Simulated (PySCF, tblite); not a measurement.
# C2H11AsSSi2: geometry, infrared bands and NMR shifts

Wanted: the infrared bands and NMR shifts of C2H11AsSSi2 (`C[SiH2][AsH][SiH2]SC`), by calculation.

Programs: tblite 0.8.0 and PySCF 2.14.0, with density-fitted response routines of our own. Each step states its level of theory. These are calculated values for one molecule in the gas phase, unless marked as measured. Atoms are numbered from 0 throughout.

## (1) The starting structure

17 atoms, charge 0, multiplicity 1; geometry from: force field or distance geometry start.

Bonds of the start (Å): C0–Si1 1.86, Si1–As2 2.32, As2–Si3 2.32, Si3–S4 2.17, S4–C5 1.82, C0–H6 1.11, C0–H7 1.11, C0–H8 1.11, Si1–H9 1.47, Si1–H10 1.48, As2–H11 1.57, Si3–H12 1.45, Si3–H13 1.46, C5–H14 1.10, C5–H15 1.12, C5–H16 1.11.

## (2) Relaxing the molecule with GFN2-xTB

The job: settings as JSON, then the geometry in Å.

```
{"job": {"kind": "relax", "xc": "GFN2-xTB", "basis": "xTB"}, "charge": 0, "multiplicity": 1}
C     -3.264000    -0.730700     0.229400
Si    -1.648200     0.106700     0.590800
As    -0.136200    -0.353800    -1.109100
Si     1.348600     1.260700    -0.355100
S      2.209100     0.622000     1.532200
C      3.107700    -0.781700     0.799400
H     -3.990000    -0.510300     1.044300
H     -3.668800    -0.334600    -0.723400
H     -3.113800    -1.826700     0.151100
H     -1.852600     1.553100     0.712000
H     -1.107800    -0.415200     1.866100
H     -0.845200     0.658100    -2.078700
H      2.407700     1.452100    -1.332600
H      0.640100     2.522500    -0.149400
H      2.398000    -1.502000     0.364700
H      3.687500    -1.285900     1.614700
H      3.820900    -0.422100     0.026900
```

Run with:

```console
$ OMP_NUM_THREADS=1 python probes_run.py task.json out
```

The driver reads the jobs from task.json and runs them one after another.

The program printed:

```text
step      E/eV     max force
  0    -516.48678    1.165
  1    -516.57390    0.563
  2    -516.61196    0.459
  3    -516.62977    0.388
  4    -516.64744    0.339
  5    -516.65718    0.317
  6    -516.66661    0.343
  7    -516.67214    0.255
  8    -516.67662    0.171
  9    -516.68068    0.211
 10    -516.68482    0.187
 11    -516.68801    0.145
 12    -516.68996    0.090
 13    -516.69149    0.097
 14    -516.69338    0.122
 15    -516.69544    0.135
 16    -516.69722    0.101
 17    -516.69868    0.088
 18    -516.70009    0.097
 19    -516.70153    0.109
 20    -516.70287    0.101
 21    -516.70395    0.112
 22    -516.70490    0.115
 23    -516.70586    0.103
 24    -516.70670    0.076
 25    -516.70731    0.059
 26    -516.70781    0.056
 27    -516.70841    0.070
 28    -516.70924    0.085
 29    -516.71016    0.079
 30    -516.71085    0.067
 31    -516.71124    0.052
 32    -516.71159    0.052
 33    -516.71212    0.065
 34    -516.71299    0.106
 35    -516.71415    0.146
 36    -516.71520    0.132
 37    -516.71586    0.070
 38    -516.71615    0.037
 39    -516.71631    0.030
 40    -516.71646    0.030
 41    -516.71660    0.030
 42    -516.71672    0.033
 43    -516.71687    0.034
 44    -516.71703    0.044
 45    -516.71723    0.038
 46    -516.71741    0.040
 47    -516.71754    0.037
 48    -516.71764    0.023
 49    -516.71774    0.028
 50    -516.71789    0.038
 51    -516.71812    0.062
 52    -516.71838    0.064
 53    -516.71859    0.037
 54    -516.71868    0.016
 55    -516.71874    0.019
 56    -516.71879    0.029
 57    -516.71886    0.028
 58    -516.71893    0.019
 59    -516.71898    0.018
 60    -516.71903    0.018
 61    -516.71909    0.023
 62    -516.71916    0.021
 63    -516.71921    0.018
 64    -516.71926    0.017
 65    -516.71929    0.016
 66    -516.71933    0.017
 67    -516.71937    0.021
 68    -516.71941    0.016
 69    -516.71944    0.013
 70    -516.71947    0.012
 71    -516.71949    0.015
 72    -516.71954    0.023
 73    -516.71962    0.025
 74    -516.71972    0.025
 75    -516.71980    0.025
 76    -516.71987    0.023
 77    -516.71994    0.030
 78    -516.72002    0.031
 79    -516.72009    0.025
 80    -516.72016    0.021
 81    -516.72022    0.021
 82    -516.72032    0.033
 83    -516.72049    0.045
 84    -516.72073    0.043
 85    -516.72096    0.035
 86    -516.72110    0.033
 87    -516.72121    0.037
 88    -516.72139    0.039
 89    -516.72182    0.047
 90    -516.72209    0.042
 91    -516.72224    0.050
 92    -516.72228    0.031
 93    -516.72243    0.022
 94    -516.72254    0.036
 95    -516.72275    0.051
 96    -516.72297    0.041
 97    -516.72325    0.055
 98    -516.72340    0.052
 99    -516.72350    0.051
100    -516.72361    0.019
101    -516.72366    0.020
102    -516.72394    0.030
103    -516.72403    0.024
104    -516.72416    0.032
105    -516.72436    0.034
106    -516.72462    0.029
107    -516.72490    0.027
108    -516.72507    0.029
109    -516.72514    0.049
110    -516.72522    0.018
111    -516.72525    0.010
112    -516.72530    0.011
113    -516.72532    0.012
114    -516.72534    0.012
115    -516.72538    0.011
116    -516.72542    0.015
117    -516.72545    0.018
118    -516.72548    0.018
119    -516.72553    0.016
120    -516.72558    0.014
121    -516.72563    0.013
122    -516.72566    0.013
123    -516.72568    0.011
124    -516.72570    0.011
125    -516.72575    0.024
126    -516.72584    0.039
127    -516.72599    0.046
128    -516.72615    0.036
129    -516.72627    0.030
130    -516.72634    0.028
131    -516.72640    0.031
132    -516.72650    0.037
133    -516.72680    0.041
134    -516.72709    0.035
135    -516.72734    0.028
136    -516.72751    0.031
137    -516.72768    0.035
138    -516.72784    0.035
139    -516.72798    0.023
140    -516.72810    0.020
141    -516.72817    0.023
142    -516.72825    0.025
143    -516.72834    0.024
144    -516.72842    0.016
145    -516.72846    0.012
146    -516.72848    0.012
147    -516.72849    0.011
148    -516.72852    0.011
149    -516.72854    0.014
150    -516.72857    0.011
151    -516.72858    0.009
```

The steps of the relaxation: (not every step is listed)

```csv
step,energy from step 0 (eV),largest force (eV/Å)
0,0.0000,1.1653
1,-0.0871,0.5630
2,-0.1252,0.4590
3,-0.1430,0.3882
4,-0.1607,0.3392
5,-0.1704,0.3173
6,-0.1798,0.3425
7,-0.1854,0.2554
8,-0.1898,0.1710
21,-0.2172,0.1125
34,-0.2262,0.1057
47,-0.2308,0.0367
60,-0.2323,0.0180
73,-0.2328,0.0251
86,-0.2343,0.0334
99,-0.2367,0.0508
112,-0.2385,0.0112
125,-0.2390,0.0244
138,-0.2411,0.0346
146,-0.2417,0.0122
147,-0.2417,0.0110
148,-0.2417,0.0114
149,-0.2418,0.0136
150,-0.2418,0.0112
151,-0.2418,0.0087
```

Close pairs (by a distance rule), those that changed most:

| bond | before (Å) | after (Å) | change (Å) |
| --- | --- | --- | --- |
| As2–H11 | 1.571 | 1.502 | -0.069 |
| C0–Si1 | 1.855 | 1.902 | +0.047 |
| C5–H15 | 1.120 | 1.085 | -0.036 |
| C0–H6 | 1.113 | 1.085 | -0.028 |
| C5–H16 | 1.111 | 1.088 | -0.023 |
| C0–H8 | 1.109 | 1.088 | -0.021 |
| C0–H7 | 1.108 | 1.087 | -0.021 |
| Si1–As2 | 2.321 | 2.342 | +0.021 |

The end geometry stands in the next job.

## (3) Infrared spectrum with GFN2-xTB

The job: settings as JSON, then the geometry in Å.

```
{"job": {"kind": "ir", "xc": "GFN2-xTB", "basis": "xTB"}, "charge": 0, "multiplicity": 1}
C     -3.127142    -0.806293     0.168590
Si    -1.493789     0.020361     0.684548
As     0.004697    -0.256331    -1.094178
Si     1.432488     1.487185    -0.545776
S      2.619820     0.959529     1.175842
C      2.774378    -0.829616     0.895010
H     -3.872269    -0.748579     0.955226
H     -3.540627    -0.328064    -0.716114
H     -2.971689    -1.856760    -0.066761
H     -1.766663     1.419139     1.058249
H     -0.973829    -0.663837     1.882567
H     -0.778913     0.634870    -2.014609
H      2.394223     1.746427    -1.628916
H      0.862147     2.767293    -0.126452
H      1.798333    -1.304386     1.009543
H      3.456799    -1.213561     1.645812
H      3.175038    -1.015347    -0.099211
```

The program printed:

```text
mode    cm-1     km/mol
  1      26.3      0.03
  2      31.9      3.05
  3      39.1      2.36
  4      80.9      0.36
  5     105.7      2.52
  6     122.0      0.31
  7     147.1      0.94
  8     159.9      0.42
  9     209.2      1.44
 10     339.3      1.90
 11     356.5     12.70
 12     387.5     28.09
 13     413.0     62.39
 14     502.5     39.72
 15     545.9      3.35
 16     583.0     12.27
 17     611.9    119.92
 18     641.3    156.89
 19     667.6    254.99
 20     687.4    253.30
 21     727.7     31.76
 22     743.2     91.11
 23     785.8    196.42
 24     790.9    258.66
 25     823.2     72.68
 26     828.6    238.19
 27     941.9      0.24
 28     954.6      0.26
 29    1315.9      2.08
 30    1366.6     10.21
 31    1439.9      7.77
 32    1458.5      8.96
 33    1482.6      0.02
 34    1486.8      1.77
 35    1897.8    572.18
 36    2156.2    385.42
 37    2161.8     94.90
 38    2171.1    348.91
 39    2247.8    265.11
 40    2948.9     25.22
 41    2997.6      8.51
 42    3017.8     29.06
 43    3022.1     20.96
 44    3047.4     20.42
 45    3057.4      2.04
```

The strongest bands and the atoms that carry them (share of the mass-weighted mode):

| cm⁻¹ | km/mol | atoms |
| --- | --- | --- |
| 668 | 255.0 | H10 31 %, H11 27 %, H12 12 % |
| 687 | 253.3 | H12 29 %, H11 26 %, H13 18 % |
| 791 | 258.7 | H12 24 %, H13 22 %, H10 21 %, H9 20 % |
| 829 | 238.2 | H6 38 %, C0 15 %, H7 12 %, H8 12 % |
| 1898 | 572.2 | H11 99 % |
| 2156 | 385.4 | H10 71 %, H9 24 % |
| 2171 | 348.9 | H12 78 %, H9 17 % |
| 2248 | 265.1 | H13 95 % |

## (4) Nuclear shieldings: PBE0/pcSseg-1

Settings changed since step 3:

```diff
@@ -1,2 +1,2 @@
-{"job": {"kind": "ir", "xc": "GFN2-xTB", "basis": "xTB"}, "charge": 0, "multiplicity": 1}
+{"job": {"kind": "nmr", "xc": "PBE0", "basis": "pcSseg-1"}, "charge": 0, "multiplicity": 1}
 C     -3.127142    -0.806293     0.168590
```

Method: GIAO PBE0/pcSseg-1 NMR shielding, non-relativistic, gas phase.

The program printed:

```text
coarse grid: 64024 points
cycle   1  E = -3294.8376021862  dE = -6.367e-01  |g| = 7.525e-01  |ddm| = 3.768e+00
cycle   2  E = -3294.8307240495  dE =  6.878e-03  |g| = 6.042e-01  |ddm| = 8.519e-01
cycle   3  E = -3294.8844162335  dE = -5.369e-02  |g| = 1.224e-01  |ddm| = 6.048e-01
cycle   4  E = -3294.8882109404  dE = -3.795e-03  |g| = 2.492e-02  |ddm| = 1.698e-01
cycle   5  E = -3294.8883861704  dE = -1.752e-04  |g| = 4.976e-03  |ddm| = 3.540e-02
cycle   6  E = -3294.8883931018  dE = -6.931e-06  |g| = 1.097e-03  |ddm| = 7.792e-03
final grid: 130184 points
cycle   7  E = -3294.8884314096  dE =  3.241e-09  |g| = 1.295e-03  |ddm| = 4.125e-03
cycle   8  E = -3294.8884312169  dE =  1.927e-07  |g| = 1.656e-03  |ddm| = 4.097e-03
cycle   9  E = -3294.8884319063  dE = -6.894e-07  |g| = 1.155e-04  |ddm| = 2.136e-03
cycle  10  E = -3294.8884319091  dE = -2.753e-09  |g| = 1.787e-05  |ddm| = 1.349e-04
cycle  11  E = -3294.8884319092  dE = -8.640e-11  |g| = 3.945e-06  |ddm| = 2.298e-05
converged SCF energy = -3294.8884319092

GIAO shielding tensors (ppm)
atom      isotropic    diamagn.    paramagn.     s11        s22        s33       span
  0 C      190.200     252.469     -62.269    184.377    187.967    198.256     13.879
  1 Si     392.469     880.639    -488.170    351.433    392.477    433.496     82.063
  2 As    2051.590    2882.172    -830.582   1821.030   2068.529   2265.211    444.181
  3 Si     368.711     879.065    -510.354    309.587    368.627    427.918    118.332
  4 S      725.066    1057.853    -332.786    623.825    670.797    880.578    256.753
  5 C      171.542     252.542     -81.000    162.311    169.127    183.188     20.877
  6 H       31.195      27.779       3.417     25.872     27.517     40.197     14.325
  7 H       31.431      30.023       1.408     26.285     30.150     37.860     11.575
  8 H       31.339      30.463       0.876     26.257     29.788     37.972     11.715
  9 H       27.021      29.802      -2.781     22.360     26.167     32.536     10.176
 10 H       27.207      30.002      -2.795     22.447     26.941     32.233      9.786
 11 H       30.727      31.599      -0.872     22.434     25.418     44.329     21.895
 12 H       26.166      28.389      -2.223     20.750     24.703     33.044     12.294
 13 H       26.472      28.714      -2.242     22.266     24.646     32.504     10.238
 14 H       29.716      33.180      -3.464     23.096     30.927     35.125     12.030
 15 H       29.688      28.826       0.862     23.679     26.667     38.719     15.040
 16 H       29.774      30.671      -0.897     25.347     27.213     36.762     11.415
```

Run time: 1.8 min. Hardware: 1 thread of Intel Xeon at 2.50GHz, shared host; peak memory 0.86 GiB.

Shifts follow as δ = σ(reference) − σ, with reference shieldings (ppm) from runs at the same level and on the same kind of geometry: 1H TMS 31.72, 13C TMS 186.9, 29Si TMS 349.2, 33S CS2 504, 75As AsH3 1989. The references are single molecules in the gas phase. Shifts against hydride references such as AlH4− lie on their own scale. Atoms listed in one row are averaged.

```csv
atoms,environment,σ (ppm),δ (ppm)
C5,methyl carbon bonded to S,171.5,15.4
C0,methyl carbon bonded to Si,190.2,-3.3
"H12, H13","hydrogen on a silicon bonded to As, S",26.32,5.40
"H9, H10","hydrogen on a silicon bonded to C, As",27.11,4.60
"H14, H15, H16",hydrogen on a methyl carbon bonded to S,29.73,1.99
H11,hydrogen on an arsenic bonded to 2 Si,30.73,0.99
"H6, H7, H8",hydrogen on a methyl carbon bonded to Si,31.32,0.40
Si3,"silicon bonded to As, S, 2 H",368.7,-19.6
Si1,"silicon bonded to C, As, 2 H",392.5,-43.3
As2,"arsenic bonded to 2 Si, H",2052,-63
S4,"sulfur bonded to C, Si",725,-221
```

The run also stored atomic charges by several schemes (e):

| atoms | Mulliken | IAO | Hirshfeld | ESP fit |
| --- | --- | --- | --- | --- |
| C0 | -0.62 | -0.70 | -0.21 | -0.49 |
| Si1 | 0.57 | 0.56 | 0.28 | 0.50 |
| As2 | -0.57 | -0.17 | 0.00 | -0.28 |
| Si3 | 0.50 | 0.47 | 0.23 | 0.28 |
| S4 | -0.30 | -0.18 | -0.11 | -0.25 |
| C5 | -0.41 | -0.49 | -0.12 | -0.46 |

Mayer bond orders: C0–Si1 0.95, Si1–As2 0.89, As2–Si3 0.92, Si3–S4 0.95, S4–C5 1.00.

## (5) What came out

| quantity | value |
| --- | --- |
| strongest single infrared mode (GFN2-xTB) | 1898 cm⁻¹, 572 km/mol |
| zero-point energy (GFN2-xTB) | 72.2 kcal/mol |
| 13C shifts against TMS (PBE0/pcSseg-1) | 15.4, -3.3 ppm |
| 1H shifts against TMS (PBE0/pcSseg-1, means over atoms taken as alike) | 5.40, 4.60, 1.99, 0.99, 0.40 ppm |
| 29Si shifts against TMS (PBE0/pcSseg-1) | -19.6, -43.3 ppm |
| 75As shifts against AsH3 (PBE0/pcSseg-1) | -63 ppm |
| 33S shifts against CS2 (PBE0/pcSseg-1) | -221 ppm |

The optimisation took 151 steps and gained 0.242 eV; among the close pairs (by a distance rule), As2–H11 changed most, from 1.571 to 1.502 Å. All 45 modes are real, so the xTB geometry is a minimum. The strongest single mode, at 1898 cm⁻¹, moves mainly H11. Unscaled tight-binding wavenumbers are off by several per cent, some by more. Its intensities can rank the bands wrongly. At PBE0/pcSseg-1: The largest span, 444 ppm, is at As2, where the paramagnetic term is -831 ppm. Spin-orbit coupling is left out, which matters for shieldings and couplings at and beside the heavy atoms.
